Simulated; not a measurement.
# Pt: one candidate structure, part 2 of 2

Where does Pt go from the start given, trigonal selenium type (P3_121, No. 152)?

DFT r2SCAN, scalar-relativistic, plane waves, PAW. Earlier steps stand in the parts before.

## (4) Full relaxation

The input, input.yaml:

```yaml
crystal:
  lattice:
    - [1.9085257183, 1.1018878372, 1.3946059479]
    - [-1.9085257183, 1.1018878372, 1.3946059479]
    - [0.0, -2.2037756744, 1.3946059479]
  atoms:
    - { symbol: Pt, position: [0.5, 0.5, 0.5] }
basis:
  ecutwfc: 500
kpoints:
  mp_grid: { grid: [21, 21, 21] }
hamiltonian:
  xc: r2scan
scf:
  occupations: { method: gaussian, width: 0.1 }
output:
  forces: true
  stress: true
  eigenvalues: true
relax:
  adjacent_minimum: "off"
  f_tol: 0.01
  max_steps: 80
  cell: { stress_tol: 0.05 }
```

What it wrote:

```text
Warning: RAYON_NUM_THREADS=4 ignored (pool sized by the plan → 4); use --threads N
Engine: dft, x86_64-unknown-linux-gnu
Pseudopotentials: kind: paw
Pseudopotential: Pt, paw, valence charge 18, recommended cutoff 500 eV (meta_gga), Pt.paw
Functional definition: r2SCAN
  parameter k0 = 0.174
  parameter k1 = 0.065
  parameter a1 = 4.9479
  exchange = r2scan_x(k0 = k0, k1 = k1, a1 = a1)
  correlation = r2scan_c
Crystal: 1 atoms, lattice volume = 17.597 Å³
Basis set: ecut = 500 eV, 449 PW (Γ), exchange–correlation on 80×80×80 points (64 copies of the dense FFT grid, shifted against one another)
Bands: 13, of which v1, the nominal top of the filled ones, is band 9 counted from 1 (8 counted from 0)
Symmetry: 12 space group operations
Space group: R-3m (ITA 166), of the structure as read, at distance tolerance 2.6e-5 Å
k-points: 891 of 9261
Non-local potential: Pt, projectors of the file, l = 0: 3, l = 1: 2, l = 2: 2, l = 3: 1
PAW form: soft (Blöchl's): semilocal exchange-correlation on the pseudo side does not see the compensation charge
PAW frozen core: Pt, regenerated for the run's functional (the file was generated under x = pbe(κ = 0.804, μ = 0.2195149727645171), c = pbe(β = 0.06672455060314922))
PAW one-centre angular grid: Pt, 590 points (default); XC on 160 Gauss nodes
Initial density: superposition of atomic densities (neutral atoms: chi_scale 0, normalization atom), corrected by the library's trained network
Initial wavefunctions: pseudopotential atomic-orbital guess
Functional: x = r2scan, c = r2scan; τ floored in thin density (d = 2e-4 eV/Å³)
SCF iter   1: F=—  HF=-12536.349683 eV  |F-HF|=—  |Δ(HF+E_count)|=         —  Δρ=1.49e-2  dr2=2.99e-2  dr2_τ=1.99e-2  ethr=1.77e-3  ⟨swp⟩=4.9  Hψ=62118  notcnv=0
preconditioner: auto → none  [metal: Δε(μ)=0.003 eV  Ē_g=13.884 eV  σ=0.100 eV  W_gap=0.02  n_scr=6 (ndim 8)  ℏωp=28.0 eV  f_vac=0.000  D(μ)=1.31/eV (n_scr^D=18)  sad-step TF]
SCF iter   2: F=—  HF=-12536.354885 eV  |F-HF|=—  |Δ(HF+E_count)|=   5.20e-3  Δρ=7.06e-3  dr2=5.91e-3  dr2_τ=7.55e-4  ethr=1.66e-4  ⟨swp⟩=2.0  Hψ=20569  notcnv=0  defer=131
SCF iter   3: F=—  HF=-12536.354661 eV  |F-HF|=—  |Δ(HF+E_count)|=   2.25e-4  Δρ=9.59e-4  dr2=7.75e-5  dr2_τ=1.08e-5  ethr=3.28e-5  ⟨swp⟩=2.1  Hψ=15153  notcnv=0  defer=131
SCF iter   4: F=—  HF=-12536.354718 eV  |F-HF|=—  |Δ(HF+E_count)|=   5.76e-5  Δρ=1.41e-4  dr2=2.08e-6  dr2_τ=3.73e-7  ethr=4.31e-7  ⟨swp⟩=2.1  Hψ=15472  notcnv=0  defer=131
iter 5 did not close the SCF: its close was put off for the readings that it lacked (scf_convergence_deferred on its scf_iter line)
SCF iter   5: F=-12536.354719 eV  HF=-12536.354719 eV  |F-HF|=3.72e-8  |Δ(HF+E_count)|=   1.10e-6  Δρ=2.65e-5  dr2=3.12e-8  dr2_τ=1.29e-8  ethr=1.15e-8  ⟨swp⟩=2.1  Hψ=17331  notcnv=0  defer=131
SCF iter   6: F=-12536.354719 eV  HF=-12536.354719 eV  |F-HF|=1.61e-9  |Δ(HF+E_count)|=   4.51e-8  Δρ=5.89e-6  dr2=3.65e-9  dr2_τ=5.14e-10  ethr=1.73e-10  ⟨swp⟩=2.7  Hψ=42215  notcnv=0
SCF 1 converged in 6 iterations: F = -12536.354719 eV  dr2 = 3.65e-9
relax step   1: F+E_penalty+E_count = -12536.35471938 eV  Δ(F+E_penalty+E_count) = +0.000e0 eV  max|allowed force component| = 0.000e0 eV/Å  Δτ_max = 0.0000 Å  P = -0.203 GPa  Ω = 17.597 Å³  (6 SCF iters, dr2 threshold 1.00e-7 eV, accepted)
Crystal: 1 atoms, lattice volume = 17.602 Å³
Basis set: ecut = 500 eV, 443 PW (Γ), exchange–correlation on 80×80×80 points (64 copies of the dense FFT grid, shifted against one another)
Initial density: handed on by an earlier stage of this run
Initial wavefunctions: those handed on with the density
iter 1 solved again at ethr=1.25e-6 eV; its pass at ethr=3.10e-3 eV (dr2=2.26e-4 eV) is discarded
SCF iter   1: F=—  HF=-12536.347184 eV  |F-HF|=—  |Δ(HF+E_count)|=         —  Δρ=1.48e-3  dr2=1.24e-4  dr2_τ=1.51e-2  ethr=1.25e-6  ⟨swp⟩=2.0  Hψ=88316  notcnv=0
preconditioner: auto → none  [metal: Δε(μ)=0.005 eV  Ē_g=13.821 eV  σ=0.100 eV  W_gap=0.03  n_scr=6 (ndim 8)  ℏωp=28.0 eV  f_vac=0.000  D(μ)=1.25/eV (n_scr^D=18)]
SCF iter   2: F=—  HF=-12536.357826 eV  |F-HF|=—  |Δ(HF+E_count)|=   1.06e-2  Δρ=1.03e-3  dr2=8.26e-5  dr2_τ=1.42e-5  ethr=6.90e-7  ⟨swp⟩=2.1  Hψ=19808  notcnv=0
SCF iter   3: F=—  HF=-12536.357847 eV  |F-HF|=—  |Δ(HF+E_count)|=   2.07e-5  Δρ=7.16e-4  dr2=3.34e-5  dr2_τ=3.12e-6  ethr=4.59e-7  ⟨swp⟩=1.0  Hψ=11583  notcnv=0
SCF iter   4: F=—  HF=-12536.357870 eV  |F-HF|=—  |Δ(HF+E_count)|=   2.40e-5  Δρ=2.27e-4  dr2=1.90e-6  dr2_τ=4.99e-7  ethr=1.86e-7  ⟨swp⟩=2.9  Hψ=18652  notcnv=0
SCF iter   5: F=—  HF=-12536.357873 eV  |F-HF|=—  |Δ(HF+E_count)|=   2.20e-6  Δρ=1.49e-4  dr2=2.75e-6  dr2_τ=1.65e-7  ethr=1.06e-8  ⟨swp⟩=2.0  Hψ=18830  notcnv=0
SCF iter   6: F=—  HF=-12536.357873 eV  |F-HF|=—  |Δ(HF+E_count)|=   6.83e-8  Δρ=7.02e-5  dr2=5.96e-7  dr2_τ=3.08e-8  ethr=1.06e-8  ⟨swp⟩=1.5  Hψ=13339  notcnv=0
SCF iter   7: F=—  HF=-12536.357873 eV  |F-HF|=—  |Δ(HF+E_count)|=   6.13e-8  Δρ=3.00e-5  dr2=1.11e-7  dr2_τ=6.40e-9  ethr=3.31e-9  ⟨swp⟩=1.0  Hψ=11583  notcnv=0
SCF iter   8: F=-12536.357873 eV  HF=-12536.357873 eV  |F-HF|=1.12e-9  |Δ(HF+E_count)|=   1.57e-8  Δρ=9.11e-6  dr2=1.03e-8  dr2_τ=5.58e-10  ethr=5.56e-10  ⟨swp⟩=4.0  Hψ=35605  notcnv=0
SCF 2 converged in 8 iterations: F = -12536.357873 eV  dr2 = 1.03e-8
relax step   2: F+E_penalty+E_count = -12536.35787284 eV  Δ(F+E_penalty+E_count) = -3.153e-3 eV  max|allowed force component| = 0.000e0 eV/Å  Δτ_max = 0.0000 Å  P = +0.046 GPa  Ω = 17.602 Å³  energy of the carried Pulay correction = +3.233e-6 eV  (8 SCF iters, dr2 threshold 1.00e-7 eV, accepted)
Crystal: 1 atoms, lattice volume = 17.703 Å³
Basis set: ecut = 500 eV, 461 PW (Γ), exchange–correlation on 80×80×80 points (64 copies of the dense FFT grid, shifted against one another)
iter 1 solved again at ethr=5.69e-6 eV; its pass at ethr=3.10e-3 eV (dr2=1.02e-3 eV) is discarded
SCF iter   1: F=—  HF=-12536.279117 eV  |F-HF|=—  |Δ(HF+E_count)|=         —  Δρ=4.26e-3  dr2=1.16e-3  dr2_τ=1.25e-1  ethr=5.69e-6  ⟨swp⟩=2.0  Hψ=89273  notcnv=0
preconditioner: auto → none  [metal: Δε(μ)=0.002 eV  Ē_g=13.771 eV  σ=0.100 eV  W_gap=0.01  n_scr=6 (ndim 8)  ℏωp=27.9 eV  f_vac=0.000  D(μ)=1.29/eV (n_scr^D=18)]
SCF iter   2: F=—  HF=-12536.362493 eV  |F-HF|=—  |Δ(HF+E_count)|=   8.34e-2  Δρ=3.40e-3  dr2=1.10e-3  dr2_τ=1.75e-4  ethr=5.69e-6  ⟨swp⟩=2.2  Hψ=23323  notcnv=0
SCF iter   3: F=—  HF=-12536.362513 eV  |F-HF|=—  |Δ(HF+E_count)|=   1.98e-5  Δρ=2.37e-3  dr2=4.22e-4  dr2_τ=3.35e-5  ethr=5.69e-6  ⟨swp⟩=1.0  Hψ=11767  notcnv=0
SCF iter   4: F=—  HF=-12536.362623 eV  |F-HF|=—  |Δ(HF+E_count)|=   1.10e-4  Δρ=1.64e-3  dr2=1.59e-4  dr2_τ=2.16e-5  ethr=2.34e-6  ⟨swp⟩=1.0  Hψ=11583  notcnv=0
SCF iter   5: F=—  HF=-12536.362736 eV  |F-HF|=—  |Δ(HF+E_count)|=   1.12e-4  Δρ=7.94e-4  dr2=3.23e-5  dr2_τ=6.23e-6  ethr=8.85e-7  ⟨swp⟩=2.5  Hψ=18207  notcnv=0
SCF iter   6: F=—  HF=-12536.362752 eV  |F-HF|=—  |Δ(HF+E_count)|=   1.61e-5  Δρ=5.21e-4  dr2=3.30e-5  dr2_τ=1.27e-6  ethr=1.79e-7  ⟨swp⟩=2.3  Hψ=17539  notcnv=0
SCF iter   7: F=—  HF=-12536.362751 eV  |F-HF|=—  |Δ(HF+E_count)|=   9.61e-7  Δρ=3.22e-4  dr2=1.29e-5  dr2_τ=5.65e-7  ethr=1.79e-7  ⟨swp⟩=1.0  Hψ=11583  notcnv=0
SCF iter   8: F=—  HF=-12536.362751 eV  |F-HF|=—  |Δ(HF+E_count)|=   2.90e-7  Δρ=1.08e-4  dr2=1.45e-6  dr2_τ=6.58e-8  ethr=7.16e-8  ⟨swp⟩=1.0  Hψ=11583  notcnv=0
SCF iter   9: F=—  HF=-12536.362751 eV  |F-HF|=—  |Δ(HF+E_count)|=   6.35e-8  Δρ=3.47e-5  dr2=1.50e-7  dr2_τ=7.62e-9  ethr=8.07e-9  ⟨swp⟩=1.2  Hψ=12220  notcnv=0
SCF iter  10: F=-12536.362751 eV  HF=-12536.362751 eV  |F-HF|=2.18e-11  |Δ(HF+E_count)|=   1.17e-8  Δρ=4.09e-7  dr2=6.15e-12  dr2_τ=2.80e-11  ethr=5.56e-10  ⟨swp⟩=4.0  Hψ=35820  notcnv=0
the search or the solves at the SCF's close seem to have found levels that the self-consistency loop had missed (the run counts 1). By its estimate they hold under 1e-12 electrons; where the run keeps them, the occupations were computed again with them
SCF 3 converged in 10 iterations: F = -12536.362751 eV  dr2 = 6.15e-12
relax step   3: F+E_penalty+E_count = -12536.36275105 eV  Δ(F+E_penalty+E_count) = -4.878e-3 eV  max|allowed force component| = 0.000e0 eV/Å  Δτ_max = 0.0000 Å  P = -0.667 GPa  Ω = 17.703 Å³  energy of the carried Pulay correction = -2.033e-5 eV  (10 SCF iters, dr2 threshold 1.00e-7 eV, accepted)
Crystal: 1 atoms, lattice volume = 17.594 Å³
iter 1 solved again at ethr=1.37e-6 eV; its pass at ethr=3.10e-3 eV (dr2=2.46e-4 eV) is discarded
SCF iter   1: F=—  HF=-12536.355109 eV  |F-HF|=—  |Δ(HF+E_count)|=         —  Δρ=1.24e-3  dr2=1.27e-4  dr2_τ=1.07e-2  ethr=1.37e-6  ⟨swp⟩=2.0  Hψ=86281  notcnv=0
preconditioner: auto → none  [metal: Δε(μ)=0.008 eV  Ē_g=13.844 eV  σ=0.100 eV  W_gap=0.04  n_scr=6 (ndim 8)  ℏωp=28.0 eV  f_vac=0.000  D(μ)=1.29/eV (n_scr^D=18)]
SCF iter   2: F=—  HF=-12536.362973 eV  |F-HF|=—  |Δ(HF+E_count)|=   7.86e-3  Δρ=1.00e-3  dr2=1.10e-4  dr2_τ=1.96e-5  ethr=7.06e-7  ⟨swp⟩=2.0  Hψ=19749  notcnv=0
SCF iter   3: F=—  HF=-12536.362963 eV  |F-HF|=—  |Δ(HF+E_count)|=   9.49e-6  Δρ=6.56e-4  dr2=3.16e-5  dr2_τ=3.12e-6  ethr=6.12e-7  ⟨swp⟩=1.1  Hψ=11986  notcnv=0
SCF iter   4: F=—  HF=-12536.362978 eV  |F-HF|=—  |Δ(HF+E_count)|=   1.52e-5  Δρ=4.14e-4  dr2=8.55e-6  dr2_τ=1.90e-6  ethr=1.75e-7  ⟨swp⟩=1.0  Hψ=11583  notcnv=0
SCF iter   5: F=—  HF=-12536.362988 eV  |F-HF|=—  |Δ(HF+E_count)|=   9.54e-6  Δρ=2.18e-4  dr2=6.10e-6  dr2_τ=3.59e-7  ethr=4.75e-8  ⟨swp⟩=2.0  Hψ=18750  notcnv=0
SCF iter   6: F=—  HF=-12536.362988 eV  |F-HF|=—  |Δ(HF+E_count)|=   3.42e-7  Δρ=1.18e-4  dr2=1.84e-6  dr2_τ=3.42e-8  ethr=3.39e-8  ⟨swp⟩=1.0  Hψ=11583  notcnv=0
SCF iter   7: F=—  HF=-12536.362987 eV  |F-HF|=—  |Δ(HF+E_count)|=   9.07e-8  Δρ=4.81e-5  dr2=3.15e-7  dr2_τ=9.35e-9  ethr=1.02e-8  ⟨swp⟩=1.0  Hψ=11583  notcnv=0
SCF iter   8: F=-12536.362987 eV  HF=-12536.362987 eV  |F-HF|=5.96e-9  |Δ(HF+E_count)|=   4.13e-9  Δρ=1.65e-5  dr2=3.71e-8  dr2_τ=1.50e-9  ethr=5.56e-10  ⟨swp⟩=3.0  Hψ=41968  notcnv=0
SCF 4 converged in 8 iterations: F = -12536.362987 eV  dr2 = 3.71e-8
relax step   4: F+E_penalty+E_count = -12536.36298746 eV  Δ(F+E_penalty+E_count) = -2.364e-4 eV  max|allowed force component| = 0.000e0 eV/Å  Δτ_max = 0.0000 Å  P = +0.629 GPa  Ω = 17.594 Å³  energy of the carried Pulay correction = +2.493e-5 eV  (8 SCF iters, dr2 threshold 1.00e-7 eV, accepted)
Crystal: 1 atoms, lattice volume = 17.648 Å³
iter 1 solved again at ethr=1.04e-7 eV; its pass at ethr=3.10e-3 eV (dr2=1.88e-5 eV) is discarded
SCF iter   1: F=—  HF=-12536.362723 eV  |F-HF|=—  |Δ(HF+E_count)|=         —  Δρ=3.65e-4  dr2=2.16e-5  dr2_τ=3.72e-4  ethr=1.04e-7  ⟨swp⟩=2.0  Hψ=75157  notcnv=0
preconditioner: auto → none  [metal: Δε(μ)=0.013 eV  Ē_g=13.803 eV  σ=0.100 eV  W_gap=0.07  n_scr=6 (ndim 8)  ℏωp=28.0 eV  f_vac=0.000  D(μ)=1.30/eV (n_scr^D=18)]
SCF iter   2: F=—  HF=-12536.363079 eV  |F-HF|=—  |Δ(HF+E_count)|=   3.56e-4  Δρ=3.28e-4  dr2=1.82e-5  dr2_τ=3.52e-6  ethr=1.04e-7  ⟨swp⟩=2.0  Hψ=18852  notcnv=0
SCF iter   3: F=—  HF=-12536.363074 eV  |F-HF|=—  |Δ(HF+E_count)|=   5.09e-6  Δρ=1.31e-4  dr2=2.27e-6  dr2_τ=2.69e-7  ethr=1.01e-7  ⟨swp⟩=2.1  Hψ=15765  notcnv=0
SCF iter   4: F=—  HF=-12536.363074 eV  |F-HF|=—  |Δ(HF+E_count)|=   1.31e-7  Δρ=6.64e-5  dr2=7.98e-7  dr2_τ=5.50e-8  ethr=1.26e-8  ⟨swp⟩=2.1  Hψ=18062  notcnv=0
SCF iter   5: F=—  HF=-12536.363074 eV  |F-HF|=—  |Δ(HF+E_count)|=   1.55e-7  Δρ=3.64e-5  dr2=2.42e-7  dr2_τ=8.55e-9  ethr=4.43e-9  ⟨swp⟩=1.0  Hψ=11589  notcnv=0
SCF iter   6: F=-12536.363073 eV  HF=-12536.363073 eV  |F-HF|=3.97e-8  |Δ(HF+E_count)|=   5.06e-8  Δρ=1.74e-5  dr2=5.55e-8  dr2_τ=2.54e-9  ethr=5.56e-10  ⟨swp⟩=4.0  Hψ=35560  notcnv=0
SCF 5 converged in 6 iterations: F = -12536.363073 eV  dr2 = 5.55e-8
relax step   5: F+E_penalty+E_count = -12536.36307346 eV  Δ(F+E_penalty+E_count) = -8.599e-5 eV  max|allowed force component| = 0.000e0 eV/Å  Δτ_max = 0.0000 Å  P = -0.010 GPa  Ω = 17.648 Å³  energy of the carried Pulay correction = +4.215e-6 eV  (6 SCF iters, dr2 threshold 1.00e-7 eV, accepted)
Initial wavefunctions: pseudopotential atomic-orbital guess (no wavefunctions were taken with the density)
iter 1 solved again at ethr=1.34e-8 eV; its pass at ethr=3.10e-3 eV (dr2=2.42e-6 eV) is discarded
SCF iter   1: F=—  HF=-12536.363126 eV  |F-HF|=—  |Δ(HF+E_count)|=         —  Δρ=4.85e-4  dr2=1.88e-6  dr2_τ=1.33e-5  ethr=1.34e-8  ⟨swp⟩=3.3  Hψ=96820  notcnv=0
preconditioner: auto → none  [metal: Δε(μ)=0.014 eV  Ē_g=13.806 eV  σ=0.100 eV  W_gap=0.08  n_scr=6 (ndim 8)  ℏωp=28.0 eV  f_vac=0.000  D(μ)=1.30/eV (n_scr^D=18)]
SCF iter   2: F=—  HF=-12536.363236 eV  |F-HF|=—  |Δ(HF+E_count)|=   1.10e-4  Δρ=2.36e-4  dr2=3.53e-7  dr2_τ=5.82e-6  ethr=1.04e-8  ⟨swp⟩=2.2  Hψ=16553  notcnv=0
SCF iter   3: F=—  HF=-12536.363284 eV  |F-HF|=—  |Δ(HF+E_count)|=   4.86e-5  Δρ=3.26e-5  dr2=1.21e-8  dr2_τ=1.07e-7  ethr=1.96e-9  ⟨swp⟩=2.0  Hψ=16120  notcnv=0
SCF iter   4: F=—  HF=-12536.363285 eV  |F-HF|=—  |Δ(HF+E_count)|=   9.03e-7  Δρ=6.02e-6  dr2=5.38e-9  dr2_τ=1.50e-9  ethr=6.72e-11  ⟨swp⟩=2.0  Hψ=18700  notcnv=0
SCF iter   5: F=—  HF=-12536.363285 eV  |F-HF|=—  |Δ(HF+E_count)|=   2.41e-9  Δρ=1.53e-6  dr2=1.15e-10  dr2_τ=6.15e-11  ethr=2.99e-11  ⟨swp⟩=2.0  Hψ=16003  notcnv=0
SCF iter   6: F=-12536.363285 eV  HF=-12536.363285 eV  |F-HF|=1.46e-11  |Δ(HF+E_count)|=  6.20e-10  Δρ=1.32e-7  dr2=7.46e-13  dr2_τ=1.10e-12  ethr=1.00e-12  ⟨swp⟩=4.0  Hψ=54549  notcnv=0
SCF 6 converged in 6 iterations: F = -12536.363285 eV  dr2 = 7.46e-13
relax step   6: F+E_penalty+E_count = -12536.36328535 eV  Δ(F+E_penalty+E_count) = -2.119e-4 eV  max|allowed force component| = 0.000e0 eV/Å  Δτ_max = 0.0000 Å  P = -0.009 GPa  Ω = 17.648 Å³  stress off target by 2.06e-2 GPa  SCF on the basis re-selected at this cell (its energy is not comparable with the rows above)  (6 SCF iters)
basis re-selected at this cell: Δ(F+E_penalty+E_count) = -2.119e-4 eV, ΔP = +0.001 GPa vs the last step (what re-selecting the basis moved, of the pressure what is left beyond the Pulay correction that the steps carried, after the strain that the cell walked since its last selection, with what the two solves' SCF thresholds leave and, on support functions, any second-order correction that the steps lacked; it is no measure of the basis error at this ecutwfc). This SCF's stress stands 2.06e-2 GPa from its target on what of the cell is left free (relax.cell.stress_tol is 5.00e-2 GPa) and its largest allowed force component is 0.00e0 eV/Å (relax.f_tol is 1.00e-2 eV/Å): within both
SCF converged after 6 iterations
Free energy (F): -12536.363285 eV
Harris-Foulkes:  -12536.363285 eV  (|F-HF|=1.46e-11)
Internal energy: -12536.356768 eV  (E = F + TS)
E sigma→0 (E₀):  -12536.360026 eV
Entropy (-TS):   -0.006518 eV (-6.518 meV/atom)
Fermi energy:    18.676642 eV
--- Per-component energies (eV) ---
  E_band       = -218.385341
  E_kinetic    = 638.461487
  E_local      = -1764.420920  (includes V_loc(G=0)·N_el)
  E_nonlocal   = 202.523025
  E_hartree    = 659.784316
  E_xc         = -249.882407
  E_vxc        = -337.157949  (∫ρ·V_xc dr)
  E_paw        = -9480.424305  (= ΣΔE_a)
  E_vpaw       = -298.950153  (= ΣTr[D̂ρ^β])
  E_aug_tail   = 0.000131  (compensation charges beyond the density's cutoff)
  E_vtau       = 21.590405  (kinetic-family band-sum trace: ∫τ·v_τ [+ j·A + Jᵃ·Aᵃ] dr)
  E_ewald      = -2542.166600
  E_core_change = -0.231494  (= ΣΔE_core)
  E_smearing   = -0.006518  (= −TS)
  E_closure    = 0.000000  (closes the sum)
  Σ components = -12536.363285   (vs F -12536.363285, Δ=0.00e0)
--- Forces (eV/Å), atoms counted from 1 ---
  atom   1  Pt     0.00000000    -0.00000000     0.00000000
  max |Σ_I F_I| component: 3.87e-28 eV/Å
--- Stress (GPa, compression-positive) ---
       -0.020559      -0.000000      -0.000000
       -0.000000      -0.020559      -0.000000
       -0.000000      -0.000000       0.013207
  P = ⅓ Tr σ = -0.0093 GPa (-0.093 kbar)
--- Band table (eV; the first three rows and the last of 891) ---
  k-point 0: bands = ["-81.4592", "-34.8316", "-34.8316", "-34.8314", "9.9548", "12.6792", "12.6792", "18.9498", "18.9527", "18.9527", "34.6893", "34.6893", "34.7086"]
  k-point 1: bands = ["-81.4585", "-34.8435", "-34.8306", "-34.8305", "10.0237", "12.6918", "12.7408", "18.8878", "18.8897", "18.9566", "34.2042", "34.8106", "34.8240"]
  k-point 2: bands = ["-81.4565", "-34.8784", "-34.8278", "-34.8277", "10.2217", "12.7287", "12.9294", "18.7088", "18.7109", "18.9709", "33.0497", "35.1624", "35.1770"]
  k-point 890: bands = ["-81.3682", "-35.2443", "-35.2441", "-35.2416", "13.5303", "13.5505", "13.5633", "20.8543", "20.8549", "28.9131", "29.3796", "29.3939", "29.4515"]
--- Relaxed structure (5 steps of the walk, 5 accepted, 1 SCFs on fresh bases) ---
  F+E_penalty+E_count = -12536.36328535 eV   max|allowed force component| = 0.000e0 eV/Å   (the final SCF, on the basis selected at the relaxed cell)
  cell:  # Å, volume = 17.6483 Å³
    - [1.842315878874995, 1.0636615686008002, 1.5010138085540219]
    - [-1.842315878874995, 1.0636615686008002, 1.5010138085540219]
    - [6.442260952599397e-18, -2.1273231372016004, 1.5010138085540219]
  atoms:
    - { symbol: Pt, position: [0.49999999999999994, 0.49999999999999994, 0.49999999999999994] }
```

Wall time 31 s (4 threads of an x86-64 CPU, shared host); peak memory 0.76 GiB.

The steps of the relaxation:

```
step  energy from step 1 (eV/cell)  largest force component (eV/Å)  pressure (GPa)  volume (Å³)
   1                        0.0000                          0.0000           -0.20        17.60
   2                       -0.0032                          0.0000            0.05        17.60
   3                       -0.0080                          0.0000           -0.67        17.70
   4                       -0.0083                          0.0000            0.63        17.59
   5                       -0.0084                          0.0000           -0.01        17.65
   6                       -0.0086                          0.0000           -0.01        17.65
```

Step 1 is the start. Step 6 repeats the geometry before it on a plane-wave basis chosen anew for that cell, so its energy need not be comparable with the rows above.

Lengths and angles in the start's conventional setting:

|  | before | after | change |
| --- | --- | --- | --- |
| a (Å) | 3.817 | 3.685 | -3.5 % |
| b (Å) | 3.817 | 3.685 | -3.5 % |
| c (Å) | 4.184 | 4.503 | +7.6 % |
| volume (Å³/atom) | 17.60 | 17.65 | +0.3 % |
| shortest distance (Å) | 2.608 | 2.604 | -0.2 % |
| space group (0.01 Å) | R-3m | Pm-3m | changed |

Forces and stress were held to the start's 12 operations: a distortion of lower symmetry was not tested.

## (5) Results

This closing draws on all 2 parts. Changes of volume or cell count from the first structure of part 1.

```
       quantity                                                                      value
           cell  a = 2.604 Å, b = 2.604 Å, c = 2.604 Å, α = 90.00°, β = 90.00°, γ = 90.00°
    space group                                                            Pm-3m (No. 221)
         volume                                                              17.65 Å³/atom
gap on the mesh                                                               none (metal)
```

What this shows: The structure ended in another space group than at the start: P3_121 to Pm-3m. Spin-orbit coupling is left out for Pt. Where forces pass 15 eV/Å atoms stand far too close, the PAW spheres overlap strongly and those numbers are rough.
